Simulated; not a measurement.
Runs of the program on WAu. It takes space group F-43m (No. 216, cubic). Conventional cell: a = 5.496 Å, b = 5.496 Å, c = 5.496 Å, α = 90.00°, β = 90.00°, γ = 90.00°. W (site symmetry -43m) is surrounded by 4 Au at 2.38 Å. Around Au (site symmetry -43m) lie 4 W at 2.38 Å. The cell was built by a generator and needn't be a form met in nature.

| task | level | cell | smearing | gap on the mesh (eV) | pressure (GPa) | relaxed volume (Å³/atom) |
| --- | --- | --- | --- | --- | --- | --- |
| relaxation of the atoms | PBE | atoms relaxed from: strained by +2 % | fermi-dirac 0.05 eV | none | 22.8 | - |
| relaxation of cell and atoms | RPBE+D3(BJ) | relaxed | fermi-dirac 0.05 eV | none | 0.0 | 21.35 |
| single point | PBE | as given | gaussian 0.025 eV | none | 32.7 | - |
| relaxation of cell and atoms | revPBE+D3(BJ) | relaxed | fermi-dirac 0.05 eV | none | 0.0 | (a) |
| relaxation of cell and atoms | PBEsol+D3(BJ) | relaxed | fermi-dirac 0.05 eV | none | 0.0 | (b) |
| relaxation of cell and atoms | PBE+D3(BJ) | relaxed | fermi-dirac 0.05 eV | none | 0.0 | 23.94 |
| relaxation of cell and atoms | BLYP+D3(BJ) | relaxed | fermi-dirac 0.05 eV | none | 0.0 | 24.06 |
| relaxation of cell and atoms | PBE+D4 | relaxed | fermi-dirac 0.05 eV | none | 0.0 | 23.96 |

Alike in all rows: potentials or basis built-in PAW; no spin polarisation; k mesh 8 × 8 × 8; cutoff (eV) 420.

Q: Fill in the values left out.

A: (a) 23.68; (b) 23.11.

Caveats: the plane-wave basis is chosen anew once the cell has moved, so the energies of steps on either side of that aren't comparable (some runs); pairwise dispersion overbinds metals, which lowers pressure and volume (some runs); the PAW data sets come from PBE, with cores solved anew for the run's functional, which leaves a small shift of forces and pressure (some runs); the volume moved by over 15 % (some runs); the relaxation stopped at its first step, so nothing moved (some runs); the thresholds are loose for stress (some runs); the pressure on the cell as given is tens of GPa (some runs).

A k mesh can miss the band edges, and the runs leave out spin-orbit coupling on Au, W.

A gap of «none» marks a metal or a gap under the smearing width.

Run times: 8 timed runs behind this (inputs of 2 atoms) took 1.4 to 10 s of wall time each (median 7.6 s), on 2 threads of Arm Neoverse V1 or Arm Neoverse V2. Among them: PBE single point, 1.4 s; PBE relaxation, 2.7 s; PBE+D4 cell relaxation, 7.1 s; BLYP+D3(BJ) cell relaxation, 8 s; RPBE+D3(BJ) cell relaxation, 8.7 s; PBEsol+D3(BJ) cell relaxation, 10 s. Launch command: `dft run input.yaml --threads 2 --pin off --max-ram 5632MiB --backend cpu --events-out ev --progress --plain --runs-dir out`. This isn't a like-for-like benchmark. The hosts were shared, and the program was a development build.
